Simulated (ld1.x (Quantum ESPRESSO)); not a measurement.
# Beryllium: generating and testing a PAW potential

Do these settings give a usable potential? It is generated, then checked for transferability, scattering, ghosts and hardness.

Program: ld1.x (Quantum ESPRESSO) 7.5. Reference atom: PBEsol, scalar-relativistic, spherical and spin-unpolarised. All values are calculated.

**1. The design**

The settings as typed:

- element: beryllium (Be, Z = 4)
- type: PAW
- frozen core: none
- valence charge: 4
- reference configuration: 1s2 2s2 2p0
- partial waves: 1s (bound): rcut 0.65, rcutus 0.80 bohr; 2s (bound): rcut 0.65, rcutus 0.80 bohr; 2p (bound, empty): rcut 4.15, rcutus 4.75 bohr; 2p channel at 1.6 Ry: rcut 4.15, rcutus 4.75 bohr; 3d channel at 0.1 Ry: rcut 3.05, rcutus 3.60 bohr; 3d channel at 2.4 Ry: rcut 3.05, rcutus 3.60 bohr
- local potential: all-electron potential smoothed inside 1.40 bohr (lloc = -1)
- core correction: not asked for
- augmentation charge: PSQ, radius 0.60 bohr

An earlier all-electron run gives the scale for the radii.

All-electron outer shells of the reference configuration (PBEsol, scalar-relativistic, ld1.x):

```
shell  level (eV)  outermost node (bohr)  outermost maximum (bohr)
   1s     -105.45                      –                      0.27
   2s       -5.54                   0.60                      2.04
   2p       -1.97                      –                      2.31
```

**2. Generating the potential**

The input, Be.in:

```
 &input
   title='Be', zed=4., rel=1, dft='PBESOL', iswitch=3,
   config='[He] 2s2 2p0 3d-2',
   nld=3, rlderiv=5.15, eminld=-10.0, emaxld=5.0, deld=0.04
 /
 &inputp
   pseudotype=3, lpaw=.true., tm=.true., lloc=-1, rcloc=1.40,
   nlcc=.false.,
   which_augfun='PSQ', rmatch_augfun=0.60,
   file_pseudopw='Be.UPF', file_wfcaegen='ae.wfc', file_wfcncgen='nc.wfc', file_beta='beta', file_chi='chi', file_wfcusgen='us.wfc'
 /
6
1S  1  0   2.00   0.00  0.65  0.80  0.0
2S  2  0   2.00   0.00  0.65  0.80  0.0
2P  2  1   0.00   0.00  4.15  4.75  0.0
2P  2  1   0.00   1.60  4.15  4.75  0.0
3D  3  2  -2.00   0.10  3.05  3.60  0.0
3D  3  2  -2.00   2.40  3.05  3.60  0.0
 &test
   configts(1)='1s2 2s2 2p0'
 /
```

The run is started by

```bash
$ ld1.x < Be.in > Be.out
```

Output in Be.out (without the banner and most projector matrices):

```text
     Program LD1 v.7.5
     --------------------------- All-electron run ----------------------------

     Be
     scalar relativistic calculation

     atomic number is  4.00
     dft =PBESOL   lsd =0 sic =0 latt =0  beta=0.20 tr2=1.0E-14
     Exchange-correlation= PBESOL
                           (   1   4  10   8   0   0   0)
     mesh =1041 r(mesh) = 100.85720 a.u. xmin = -7.00 dx = 0.01250
     1 Ry =  13.60569312 eV, c = 137.03599908

     n l     nl                  e(Ry)          e(Ha)          e(eV)
     1 0     1S 1( 2.00)        -7.7507        -3.8754      -105.4541
     2 0     2S 1( 2.00)        -0.4074        -0.2037        -5.5432
     2 1     2P 1( 0.00)        -0.1447        -0.0723        -1.9683

     final scf error:  1.3E-15 reached in  21 iterations

     Etot =     -29.070470 Ry,     -14.535235 Ha,    -395.523897 eV

     Ekin =      28.910303 Ry,      14.455152 Ha,     393.344715 eV
     Encl =     -67.039560 Ry,     -33.519780 Ha,    -912.119683 eV
     Eh   =      14.283620 Ry,       7.141810 Ha,     194.338551 eV
     Exc  =      -5.224833 Ry,      -2.612417 Ha,     -71.087479 eV

     normalization and overlap integrals

     s(1S/1S) =  1.000000  <r> =   0.4221  <r2> =    0.2430  r(max) =   0.2661
     s(2S/2S) =  1.000000  <r> =   2.6150  <r2> =    8.2082  r(max) =   2.0415
     s(2P/2P) =  1.000000  <r> =   3.2244  <r2> =   13.2688  r(max) =   2.3134

     ------------------------ End of All-electron run ------------------------

     --------------------- Generating PAW atomic setup --------------------

      Generating local potential from pseudized AE potential:
      Matching radius rcloc =   1.4000

      Local pseudo, rcloc= 1.403 Estimated cut-off energy=    11.79 Ry

      Computing core charge for PAW:
      Integrated core pseudo-charge :   0.00
      Wfc-us  1S rcutus= 0.810  Estimated cut-off energy=    77.79 Ry
      Wfc-us  2S rcutus= 0.810  Estimated cut-off energy=   167.45 Ry
      Wfc-us  2P rcutus= 4.776  Estimated cut-off energy=     3.54 Ry
      Wfc-us  2P rcutus= 4.776  Estimated cut-off energy=     6.01 Ry
      Wfc-us  3D rcutus= 3.628  Estimated cut-off energy=     7.87 Ry
      Wfc-us  3D rcutus= 3.628  Estimated cut-off energy=    16.14 Ry

     Required augmentation: PSQ   radius:    0.600000

     Q pseudized with Bessel functions
     Expected ecutrho=    1015.9207 due to l1=  2   l2=  2

     Estimated PAW energy =  -29.070471 Ryd

     The PAW screened D coefficients
    -9.52197    -1.85203     0.00000     0.00000     0.00000     0.00000
    -1.85203    -0.91729     0.00000     0.00000     0.00000     0.00000
     0.00000     0.00000    -0.08840     0.01961     0.00000     0.00000
     0.00000     0.00000     0.01961     0.24967     0.00000     0.00000
     0.00000     0.00000     0.00000     0.00000    -0.00068    -0.00650
     0.00000     0.00000     0.00000     0.00000    -0.00650    -0.19380

     The PAW descreened D coefficients (US)
    -7.97522    -1.90422     0.00000     0.00000     0.00000     0.00000
    -1.90422    -1.08741     0.00000     0.00000     0.00000     0.00000
     0.00000     0.00000     0.70067     0.99827     0.00000     0.00000
     0.00000     0.00000     0.99827    21.96140     0.00000     0.00000
     0.00000     0.00000     0.00000     0.00000    -0.00285    -0.02447
     0.00000     0.00000     0.00000     0.00000    -0.02447    -0.29127

     ------------------- End of pseudopotential generation -------------------

     [... the all-electron block is printed once more ...]


     Computing logarithmic derivative in   5.18088

       Warning: n=1, l=0 expected 0 nodes, found 1
       Setting wfc to zero for this iteration
       (This warning will only be printed once per wavefunction)

     Computing logarithmic derivative in   5.18088
     Computing the partial wave expansion
     R is outside the sphere for l=    0 j= 0.00
     R is outside the sphere for l=    0 j= 0.00
     R is outside the sphere for l=    1 j= 0.00
     R is outside the sphere for l=    1 j= 0.00
     R is outside the sphere for l=    2 j= 0.00
     R is outside the sphere for l=    2 j= 0.00

     ---------------------- Testing the pseudopotential ----------------------

     Be
     scalar relativistic calculation

     atomic number is  4.00   valence charge is  4.00
     dft = SLA  PW   PSX  PSC   lsd =0 sic =0 latt =0  beta=0.20 tr2=1.0E-14
     mesh =1041 r(mesh) = 100.85720 xmin = -7.00 dx = 0.01250

     n l     nl             e AE (Ry)        e PS (Ry)    De AE-PS (Ry)
     1 0     1S   1( 2.00)       -7.75073       -7.75065       -0.00009
     2 0     2S   1( 2.00)       -0.40742       -0.40742       -0.00000
     2 1     2P   1( 0.00)       -0.14467       -0.14467       -0.00000

     eps = 8.0E-17  iter =  6

     Etot =     -29.070470 Ry,     -14.535235 Ha,    -395.523897 eV
     Etotps =   -29.070469 Ry,     -14.535235 Ha,    -395.523882 eV

     Ekin =      28.911052 Ry,      14.455526 Ha,     393.354899 eV
     Encl =     -67.040435 Ry,     -33.520218 Ha,    -912.131592 eV
     Ehrt =      14.283820 Ry,       7.141910 Ha,     194.341276 eV
     Ecxc =      -5.224906 Ry,      -2.612453 Ha,     -71.088464 eV

     ---------------------- End of pseudopotential test ----------------------
```

Wall time 1.2 s (1 thread of Neoverse-V1, shared host). (Generation and the later configuration tests together.)

All-electron and pseudo partial waves u(r) = r·R(r), from the program's wave files:

```
r (bohr)    2s AE    2s PS   1s AE   1s PS
   0.238  -0.2493  -0.3668  1.3752  0.8783
   0.475  -0.1077  -0.1746  1.1512  1.0637
   0.712   0.1035   0.1027  0.7505  0.7503
   0.950   0.2931   0.2931  0.4449  0.4449
   1.188   0.4389   0.4389  0.2524  0.2524
   1.425   0.5402   0.5402  0.1405  0.1405
   1.662   0.6015   0.6015  0.0770  0.0770
   1.900   0.6302   0.6302  0.0416  0.0416
   2.137   0.6337   0.6337  0.0224  0.0224
   2.375   0.6186   0.6186  0.0119  0.0119
   2.612   0.5908   0.5908  0.0063  0.0063
   2.850   0.5546   0.5546  0.0033  0.0033
   3.088   0.5134   0.5134  0.0018  0.0018
   3.325   0.4702   0.4702  0.0009  0.0009
   3.562   0.4268   0.4268  0.0005  0.0005
   3.800   0.3842   0.3842  0.0003  0.0003
   4.037   0.3440   0.3440  0.0001  0.0001
   4.275   0.3063   0.3063  0.0001  0.0001
   4.512   0.2717   0.2717  0.0000  0.0000
   4.750   0.2402   0.2402  0.0000  0.0000
   4.988   0.2117   0.2117  0.0000  0.0000
   5.225   0.1863   0.1863  0.0000  0.0000
   5.462   0.1636   0.1636  0.0000  0.0000
   5.700   0.1434   0.1434  0.0000  0.0000
   5.938   0.1254   0.1254  0.0000  0.0000
   6.175   0.1096   0.1096  0.0000  0.0000
```

**3. Testing the new file in other configurations**

The input, Be.test.in:

```
 &input
   title='Be', zed=4., rel=1, dft='PBESOL', iswitch=2,
   config='[He] 2s2 2p0 3d-2'
 /
 &test
   file_pseudo='Be.UPF', nconf=8,
   configts(1)='1s2 2s2 2p0',
   configts(2)='1s2 2s1 2p0',
   configts(3)='1s2 2s0 2p0',
   configts(4)='1s2 2s1.5 2p0',
   configts(5)='1s2 2s0 2p2',
   configts(6)='1s2 2s0 2p1',
   configts(7)='1s1 2s2 2p0',
   configts(8)='1s2 2s1 2p1'
 /
```

The run is started by

```bash
$ ld1.x < Be.test.in > Be.test.out
```

Be.test.out, the pseudopotential blocks, each with the warnings that came before it:

```text
     Warning: n=1, l=0 expected 0 nodes, found 1
     ---------------------- Testing the pseudopotential ----------------------

     Be
     scalar relativistic calculation

     atomic number is  4.00   valence charge is  4.00
     dft =SLA  PW   PSX  PSC   lsd =0 sic =0 latt =0  beta=0.20 tr2=1.0E-14
     mesh =1041 r(mesh) = 100.85720 xmin = -7.00 dx = 0.01250

     n l     nl             e AE (Ry)        e PS (Ry)    De AE-PS (Ry)
     1 0     1S   1( 2.00)       -7.75073       -7.75065       -0.00009
     2 0     2S   1( 2.00)       -0.40742       -0.40742       -0.00000
     2 1     2P   1( 0.00)       -0.14467       -0.14467       -0.00000

     eps = 1.4E-16  iter =  6

     Etot =     -29.070470 Ry,     -14.535235 Ha,    -395.523897 eV
     Etotps =   -29.070469 Ry,     -14.535235 Ha,    -395.523881 eV

     Ekin =      28.911052 Ry,      14.455526 Ha,     393.354899 eV
     Encl =     -67.040435 Ry,     -33.520218 Ha,    -912.131592 eV
     Ehrt =      14.283820 Ry,       7.141910 Ha,     194.341276 eV
     Ecxc =      -5.224906 Ry,      -2.612453 Ha,     -71.088464 eV

     ---------------------- End of pseudopotential test ----------------------

     ---------------------- Testing the pseudopotential ----------------------

     Be
     [...]
     n l     nl             e AE (Ry)        e PS (Ry)    De AE-PS (Ry)
     1 0     1S   1( 2.00)       -8.59722       -8.59722       -0.00000
     2 0     2S   1( 1.00)       -0.99787       -0.99786       -0.00001
     2 1     2P   1( 0.00)       -0.70944       -0.70877       -0.00068

     eps = 7.8E-15  iter =  8

     Etot =     -28.375343 Ry,     -14.187671 Ha,    -386.066204 eV
     Etotps =   -28.375343 Ry,     -14.187672 Ha,    -386.066211 eV
     dEtot_ae =       0.695128 Ry
     dEtot_ps =       0.695126 Ry,   Delta E=       0.000002 Ry

     [...]
     ---------------------- End of pseudopotential test ----------------------

     ---------------------- Testing the pseudopotential ----------------------

     Be
     [...]
     n l     nl             e AE (Ry)        e PS (Ry)    De AE-PS (Ry)
     1 0     1S   1( 2.00)       -9.65710       -9.65719        0.00009
     2 0     2S   1( 0.00)       -1.52086       -1.52085       -0.00001
     2 1     2P   1( 0.00)       -1.25823       -1.25973        0.00150

     eps = 1.6E-15  iter =  7

     Etot =     -27.072517 Ry,     -13.536259 Ha,    -368.340363 eV
     Etotps =   -27.072526 Ry,     -13.536263 Ha,    -368.340484 eV
     dEtot_ae =       1.997953 Ry
     dEtot_ps =       1.997943 Ry,   Delta E=       0.000010 Ry

     [...]
     ---------------------- End of pseudopotential test ----------------------

     ---------------------- Testing the pseudopotential ----------------------

     Be
     [...]
     n l     nl             e AE (Ry)        e PS (Ry)    De AE-PS (Ry)
     1 0     1S   1( 2.00)       -8.14391       -8.14386       -0.00005
     2 0     2S   1( 1.50)       -0.69132       -0.69132       -0.00001
     2 1     2P   1( 0.00)       -0.41076       -0.41046       -0.00030

     eps = 2.3E-16  iter =  6

     Etot =     -28.796960 Ry,     -14.398480 Ha,    -391.802605 eV
     Etotps =   -28.796960 Ry,     -14.398480 Ha,    -391.802597 eV
     dEtot_ae =       0.273510 Ry
     dEtot_ps =       0.273509 Ry,   Delta E=       0.000001 Ry

     [...]
     ---------------------- End of pseudopotential test ----------------------

     ---------------------- Testing the pseudopotential ----------------------

     Be
     [...]
     n l     nl             e AE (Ry)        e PS (Ry)    De AE-PS (Ry)
     1 0     1S   1( 2.00)       -7.94643       -7.94431       -0.00212
     2 0     2S   1( 0.00)       -0.48015       -0.47959       -0.00055
     2 1     2P   1( 2.00)       -0.21388       -0.21357       -0.00031

     eps = 5.9E-15  iter = 30

     Etot =     -28.540426 Ry,     -14.270213 Ha,    -388.312281 eV
     Etotps =   -28.541188 Ry,     -14.270594 Ha,    -388.322639 eV
     dEtot_ae =       0.530044 Ry
     dEtot_ps =       0.529282 Ry,   Delta E=       0.000762 Ry

     [...]
     ---------------------- End of pseudopotential test ----------------------
```

3 tests gave no usable energy difference (1s2 2s0 2p1; 1s1 2s2 2p0; 1s2 2s1 2p1); the test run stopped with "negative rho".

Energies count from the reference configuration 1s2 2s2 2p0; the error is all-electron less pseudo.

```tsv
valence configuration	charge	ΔE all-electron (eV)	error AE − PS (meV)
1s2 2s1 2p0	+1	9.458	0.0
1s2 2s0 2p0	+2	27.184	+0.1
1s2 2s1.5 2p0	+0.5	3.721	0.0
1s2 2s0 2p2	0	7.212	+10
```

**4. Scattering by logarithmic derivatives**

Taken from the files of the generation run. The phase is arctan(r·u′/u) with u = r·R, unwrapped, with energies in Ry. A pole is an energy at which the radial function vanishes at the test radius. The pseudo phase is shifted by a multiple of π to meet the all-electron one at the reference energy. Levels narrower than the energy grid can be missing from the poles. Left out: d, where the overlap operator is not positive , so their phases aren't trusted. The last column is the largest difference on the grid between −1 and +1 Ry.

```tsv
channel	radius (bohr)	reference (Ry)	poles AE	poles PS	window around the reference with phases within 0.05 rad (Ry)	largest difference near zero (rad)
s	5.18	-0.41	-0.36, 1.01, 3.19	-0.36, 1.01, 3.19	the whole range	0.000
p	5.18	-0.14	-0.05, 1.12, 3.06	-0.05, 1.14, 3.25	below 0.2	0.201
```

Phases (rad) along the scan:

```csv
E (Ry),p AE,p PS,s AE,s PS
-10.00,1.510,1.510,1.509,1.509
-9.52,1.508,1.508,1.508,1.508
-9.04,1.506,1.506,1.506,1.506
-8.56,1.505,1.505,1.504,1.504
-8.08,1.503,1.503,1.502,1.502
-7.60,1.500,1.500,1.500,1.500
-7.12,1.498,1.498,1.498,1.498
-6.64,1.496,1.496,1.495,1.495
-6.16,1.493,1.493,1.492,1.492
-5.68,1.489,1.489,1.489,1.489
-5.20,1.486,1.486,1.485,1.485
-4.72,1.481,1.481,1.481,1.481
-4.24,1.476,1.476,1.475,1.475
-3.76,1.470,1.470,1.469,1.469
-3.28,1.463,1.463,1.462,1.462
-2.80,1.454,1.454,1.452,1.452
-2.32,1.442,1.442,1.440,1.440
-1.84,1.426,1.426,1.422,1.422
-1.36,1.400,1.401,1.393,1.393
-0.88,1.354,1.355,1.334,1.334
-0.40,1.192,1.197,-1.324,-1.324
0.08,-1.790,-1.776,-2.111,-2.111
0.56,-4.017,-3.816,-4.427,-4.427
1.04,-4.683,-4.674,-4.722,-4.722
1.52,-4.860,-4.859,-4.884,-4.884
2.00,-6.385,-6.197,-6.353,-6.354
2.48,-7.726,-7.697,-7.705,-7.705
2.96,-7.839,-7.816,-7.822,-7.822
3.44,-7.910,-7.877,-7.885,-7.885
3.92,-8.037,-7.944,-7.960,-7.960
4.40,-10.162,-8.141,-8.251,-8.252
4.88,-10.874,-10.617,-10.709,-10.710
```

**5. Plane-wave convergence, by spherical Bessel functions**

A separate test, outside the generator: the pseudo-atom's Hamiltonian at the reference potential is diagonalised in spherical Bessel functions j_l(qr) that vanish at 20 bohr, with q² up to the cutoff.

No cutoffs are read. The overlap operator is not positive in d (lowest eigenvalue -5.013), so the test is not defined there. The ghost test is not conclusive.

**6. Results**

| quantity | value |
| --- | --- |
| cutoffs | not determined |
| bound ghosts | not determined |
| largest test error (AE − PS) | +10 meV, for 1s2 2s0 2p2 (3 tests unsolved) |
| largest phase difference near zero energy, channels read | 0.201 rad |
| lowest eigenvalue of the overlap (Bessel basis) | -5.013 (d) |
| density cutoff estimated by the generator | 1016 Ry |

In words: The overlap operator is not positive definite in d, so a plane-wave run would break down once the basis is large enough. The worst unpolarised test, 1s2 2s0 2p2, is off by 10 meV on 7.2 eV; by total energies transferability rates as good where solved. The test run broke off, so later configurations gave nothing; the verdict rests on few tests. No cutoffs are read. Ghosts could not be judged. Of the channels read, p scatters worst near zero energy, by up to 0.20 rad. These are tests on the free atom; a crystal test is still owed.
